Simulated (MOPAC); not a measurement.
# One shape, several levels: CH5BGeTe (SMILES [TeH][CH]1[BH][GeH2]1)

We compute a comparison of 4 runs (MNDO, PM3, PM6, PM7) of CH5BGeTe. 

The results are computed with MOPAC 23.2.5.

6 further runs of the same task are left out: 3 that didn't finish, 3 set aside as unsound or not needed.

### Step 1. The structure to begin with

CH5BGeTe: 9 atoms, total charge 0, spin state singlet. As SMILES, `[TeH][CH]1[BH][GeH2]1`. The shape comes from a force field and isn't a relaxed structure. This is one conformer, not always the lowest.

Bond lengths: Te1–C2 2.092 Å, C2–B3 1.531 Å, C2–Ge4 1.865 Å, B3–Ge4 2.092 Å, Te1–H5 1.774 Å, C2–H6 1.110 Å, B3–H7 1.229 Å, Ge4–H8 1.527 Å, Ge4–H9 1.604 Å. Some angles: Te1–C2–B3 111.5°, Te1–C2–Ge4 112.8°, B3–C2–Ge4 75.4°, C2–B3–Ge4 59.6°, C2–Ge4–B3 45.1°, Te1–C2–H6 119.6°, B3–C2–H6 113.7°, Ge4–C2–H6 115.8°, C2–Te1–H5 90.3°, C2–B3–H7 153.4°.

### Step 2. Energy and gradient at MNDO (run 1)

Contents of ch5bgete.mop:

```
MNDO 1SCF BONDS DISP GRADIENTS AUX(PRECISION=6) THREADS=1
CH5BGeTe

Te -1.880000 1 1.008100 1 0.623000 1
C -0.368800 1 0.111700 1 -0.513000 1
B 1.021000 1 0.469200 1 0.019200 1
Ge 0.265500 1 -1.468300 1 0.247700 1
H -1.605600 1 2.550800 1 -0.209400 1
H -0.438300 1 0.120300 1 -1.620300 1
H 1.961900 1 1.237300 1 0.206200 1
H 1.128100 1 -2.410900 1 -0.589000 1
H 0.004700 1 -1.664300 1 1.818400 1
```

Launch:

```
$ mopac ch5bgete.mop
```

ch5bgete.out:

```text
MOPAC v23.2.5
MNDO CALCULATION RESULTS
[...]
           Empirical Formula: C H5 Te B Ge  =     9 atoms
      MOLECULAR POINT GROUP   :   C1
[...]
     SCF FIELD WAS ACHIEVED
[...]
                              SUM =         91.94828 KCAL/MOL = FINAL HEAT OF FORMATION
          TOTAL ENERGY            =       -580.34860 EV
          ELECTRONIC ENERGY       =      -1591.17303 EV
          CORE-CORE REPULSION     =       1010.82443 EV
          COSMO AREA              =        141.33 SQUARE ANGSTROMS
          COSMO VOLUME            =        140.37 CUBIC ANGSTROMS
          GRADIENT NORM           =        125.04869          =       41.68290 PER ATOM
          IONIZATION POTENTIAL    =          8.070177 EV
          HOMO LUMO ENERGIES (EV) =         -8.070 -1.965
          NO. OF FILLED LEVELS    =         11
          MOLECULAR WEIGHT        =        228.0505         POINT GROUP:  C1
[...]
                             CARTESIAN COORDINATES
   1   Te       -1.880000000     1.008100000     0.623000000
   2    C       -0.368800000     0.111700000    -0.513000000
   3    B        1.021000000     0.469200000     0.019200000
   4   Ge        0.265500000    -1.468300000     0.247700000
   5    H       -1.605600000     2.550800000    -0.209400000
   6    H       -0.438300000     0.120300000    -1.620300000
   7    H        1.961900000     1.237300000     0.206200000
   8    H        1.128100000    -2.410900000    -0.589000000
   9    H        0.004700000    -1.664300000     1.818400000
           Empirical Formula: C H5 Te B Ge  =     9 atoms
      MOLECULAR POINT GROUP   :   C1
[...]
              NET ATOMIC CHARGES AND DIPOLE CONTRIBUTIONS
  ATOM NO.   TYPE          CHARGE      No. of ELECS.   s-Pop       p-Pop
    1         Te          -0.179307        6.1793     1.98096     4.19834
    2          C          -0.425878        4.4259     1.29232     3.13356
    3          B          -0.174018        3.1740     1.39009     1.78393
    4         Ge           1.115821        2.8842     0.87253     2.01165
    5          H           0.066606        0.9334     0.93339
    6          H           0.090759        0.9092     0.90924
    7          H           0.043673        0.9563     0.95633
    8          H          -0.287420        1.2874     1.28742
    9          H          -0.250236        1.2502     1.25024
 DIPOLE           X         Y         Z       TOTAL
 POINT-CHG.     1.087    -2.902    -0.278     3.111
 HYBRID        -0.033     1.642    -1.152     2.006
 SUM            1.053    -1.260    -1.430     2.177
[...]
 * JOB ENDED NORMALLY *
[...]
```

Wall time 0.04 s (1 thread of Arm Neoverse N1, shared host).

### Step 3. Energy and gradient at PM3 (run 2)

Contents of job.mop:

```
DISP BONDS GRADIENTS 1SCF PM3 AUX(PRECISION=6) T=10M THREADS=1
CH5BGeTe gradient

Te    -1.880000 +1     1.008100 +1     0.623000 +1
C     -0.368800 +1     0.111700 +1    -0.513000 +1
B      1.021000 +1     0.469200 +1     0.019200 +1
Ge     0.265500 +1    -1.468300 +1     0.247700 +1
H     -1.605600 +1     2.550800 +1    -0.209400 +1
H     -0.438300 +1     0.120300 +1    -1.620300 +1
H      1.961900 +1     1.237300 +1     0.206200 +1
H      1.128100 +1    -2.410900 +1    -0.589000 +1
H      0.004700 +1    -1.664300 +1     1.818400 +1
```

Launch:

```
$ mopac job.mop
```

job.out:

```text
MOPAC v23.2.5
PM3 CALCULATION RESULTS
[...]
           Empirical Formula: C H5 Te B Ge  =     9 atoms
      MOLECULAR POINT GROUP   :   C1
[...]
     SCF FIELD WAS ACHIEVED
[...]
                              SUM =         96.30180 KCAL/MOL = FINAL HEAT OF FORMATION
          TOTAL ENERGY            =       -545.06438 EV
          ELECTRONIC ENERGY       =      -1578.69235 EV
          CORE-CORE REPULSION     =       1033.62797 EV
          COSMO AREA              =        141.33 SQUARE ANGSTROMS
          COSMO VOLUME            =        140.37 CUBIC ANGSTROMS
          GRADIENT NORM           =        142.22955          =       47.40985 PER ATOM
          IONIZATION POTENTIAL    =          9.056448 EV
          HOMO LUMO ENERGIES (EV) =         -9.056 -1.749
          NO. OF FILLED LEVELS    =         11
          MOLECULAR WEIGHT        =        228.0505         POINT GROUP:  C1
[...]
                             CARTESIAN COORDINATES
   1   Te       -1.880000000     1.008100000     0.623000000
   2    C       -0.368800000     0.111700000    -0.513000000
   3    B        1.021000000     0.469200000     0.019200000
   4   Ge        0.265500000    -1.468300000     0.247700000
   5    H       -1.605600000     2.550800000    -0.209400000
   6    H       -0.438300000     0.120300000    -1.620300000
   7    H        1.961900000     1.237300000     0.206200000
   8    H        1.128100000    -2.410900000    -0.589000000
   9    H        0.004700000    -1.664300000     1.818400000
           Empirical Formula: C H5 Te B Ge  =     9 atoms
      MOLECULAR POINT GROUP   :   C1
[...]
              NET ATOMIC CHARGES AND DIPOLE CONTRIBUTIONS
  ATOM NO.   TYPE          CHARGE      No. of ELECS.   s-Pop       p-Pop
    1         Te           0.306451        5.6935     1.95671     3.73684
    2          C          -0.473064        4.4731     1.20125     3.27181
    3          B           0.017446        2.9826     1.16939     1.81316
    4         Ge           0.021623        3.9784     0.51588     3.46249
    5          H          -0.067994        1.0680     1.06799
    6          H           0.168615        0.8314     0.83139
    7          H           0.169225        0.8308     0.83077
    8          H          -0.074944        1.0749     1.07494
    9          H          -0.067358        1.0674     1.06736
 DIPOLE           X         Y         Z       TOTAL
 POINT-CHG.    -0.460     2.793     0.657     2.906
 HYBRID         0.020     0.124    -0.424     0.443
 SUM           -0.440     2.918     0.233     2.960
[...]
 * JOB ENDED NORMALLY *
[...]
```

It took 0.04 s on 1 thread of Arm Neoverse N1, shared host.

Run 3 isn't shown in full; the table further down has it.

### Step 4. Energy and forces at PM7 (run 4)

Contents of job.mop:

```
PM7 1SCF DISP GRADIENTS BONDS AUX(PRECISION=9) THREADS=1
CH5BGeTe, PM7

Te -1.880000 1 1.008100 1 0.623000 1
C -0.368800 1 0.111700 1 -0.513000 1
B 1.021000 1 0.469200 1 0.019200 1
Ge 0.265500 1 -1.468300 1 0.247700 1
H -1.605600 1 2.550800 1 -0.209400 1
H -0.438300 1 0.120300 1 -1.620300 1
H 1.961900 1 1.237300 1 0.206200 1
H 1.128100 1 -2.410900 1 -0.589000 1
H 0.004700 1 -1.664300 1 1.818400 1
```

Launch:

```
$ mopac job.mop
```

job.out:

```text
MOPAC v23.2.5
PM7 CALCULATION RESULTS
[...]
           Empirical Formula: C H5 Te B Ge  =     9 atoms
      MOLECULAR POINT GROUP   :   C1
[...]
     SCF FIELD WAS ACHIEVED
[...]
                              SUM =        134.15154 KCAL/MOL = FINAL HEAT OF FORMATION
          TOTAL ENERGY            =       -586.90773 EV
          ELECTRONIC ENERGY       =      -1606.73492 EV
          CORE-CORE REPULSION     =       1019.82719 EV
          COSMO AREA              =        141.33 SQUARE ANGSTROMS
          COSMO VOLUME            =        140.37 CUBIC ANGSTROMS
          GRADIENT NORM           =        208.99782          =       69.66594 PER ATOM
          IONIZATION POTENTIAL    =          7.790294 EV
          HOMO LUMO ENERGIES (EV) =         -7.790 -1.747
          NO. OF FILLED LEVELS    =         11
          MOLECULAR WEIGHT        =        228.0505         POINT GROUP:  C1
[...]
                             CARTESIAN COORDINATES
   1   Te       -1.880000000     1.008100000     0.623000000
   2    C       -0.368800000     0.111700000    -0.513000000
   3    B        1.021000000     0.469200000     0.019200000
   4   Ge        0.265500000    -1.468300000     0.247700000
   5    H       -1.605600000     2.550800000    -0.209400000
   6    H       -0.438300000     0.120300000    -1.620300000
   7    H        1.961900000     1.237300000     0.206200000
   8    H        1.128100000    -2.410900000    -0.589000000
   9    H        0.004700000    -1.664300000     1.818400000
           Empirical Formula: C H5 Te B Ge  =     9 atoms
      MOLECULAR POINT GROUP   :   C1
[...]
              NET ATOMIC CHARGES AND DIPOLE CONTRIBUTIONS
  ATOM NO.   TYPE          CHARGE      No. of ELECS.   s-Pop       p-Pop
    1         Te           0.032146        5.9679     1.86379     4.10406
    2          C          -0.526190        4.5262     1.09112     3.43507
    3          B           0.127265        2.8727     0.73612     2.13662
    4         Ge          -0.266599        4.2666     0.92175     3.34485
    5          H           0.122088        0.8779     0.87791
    6          H           0.211173        0.7888     0.78883
    7          H           0.083527        0.9165     0.91647
    8          H           0.086214        0.9138     0.91379
    9          H           0.130375        0.8696     0.86963
 DIPOLE           X         Y         Z       TOTAL
 POINT-CHG.     0.797     2.114     0.299     2.279
 HYBRID         0.526     0.306    -1.160     1.310
 SUM            1.323     2.421    -0.862     2.890
[...]
 * JOB ENDED NORMALLY *
[...]
```

Wall time 0.04 s (1 thread of Arm Neoverse N1, shared host).

### Step 5. Overview of the runs

```tsv
run	level	heat of formation (kcal/mol)	dipole moment (D)	HOMO energy (eV)	LUMO energy (eV)	wall time
1	MNDO	91.95	2.18	-8.07	-1.97	0.04 s
2	PM3	96.30	2.96	-9.06	-1.75	0.04 s
3	PM6	192.56	4.87	-8.14	-0.77	0.04 s
4	PM7	134.15	2.89	-7.79	-1.75	0.04 s
```

### Step 6. Summary of results

| quantity | value |
| --- | --- |
| run 4: total energy | -21.56846 Eh |
| run 4: dipole moment | 2.89 D |
| run 4: HOMO energy | -7.79 eV |
| run 4: LUMO energy | -1.75 eV |
| run 4: HOMO–LUMO gap | 6.04 eV |
| run 4: dispersion energy | -0.62 kJ/mol |
| run 4: heat of formation at this unrelaxed shape | 134.2 kcal/mol |
| run 4: largest force on an atom | 4.909 eV/Å |

In words: The dipole moment (its size) runs from 2.18 D (MNDO) to 4.87 D (PM6). The HOMO–LUMO gap runs from 6.04 eV (PM7) to 7.36 eV (PM6). Force-field and semi-empirical energies have zeros of their own, so their totals don't compare. All runs together took 0.16 s, the longest 0.04 s.
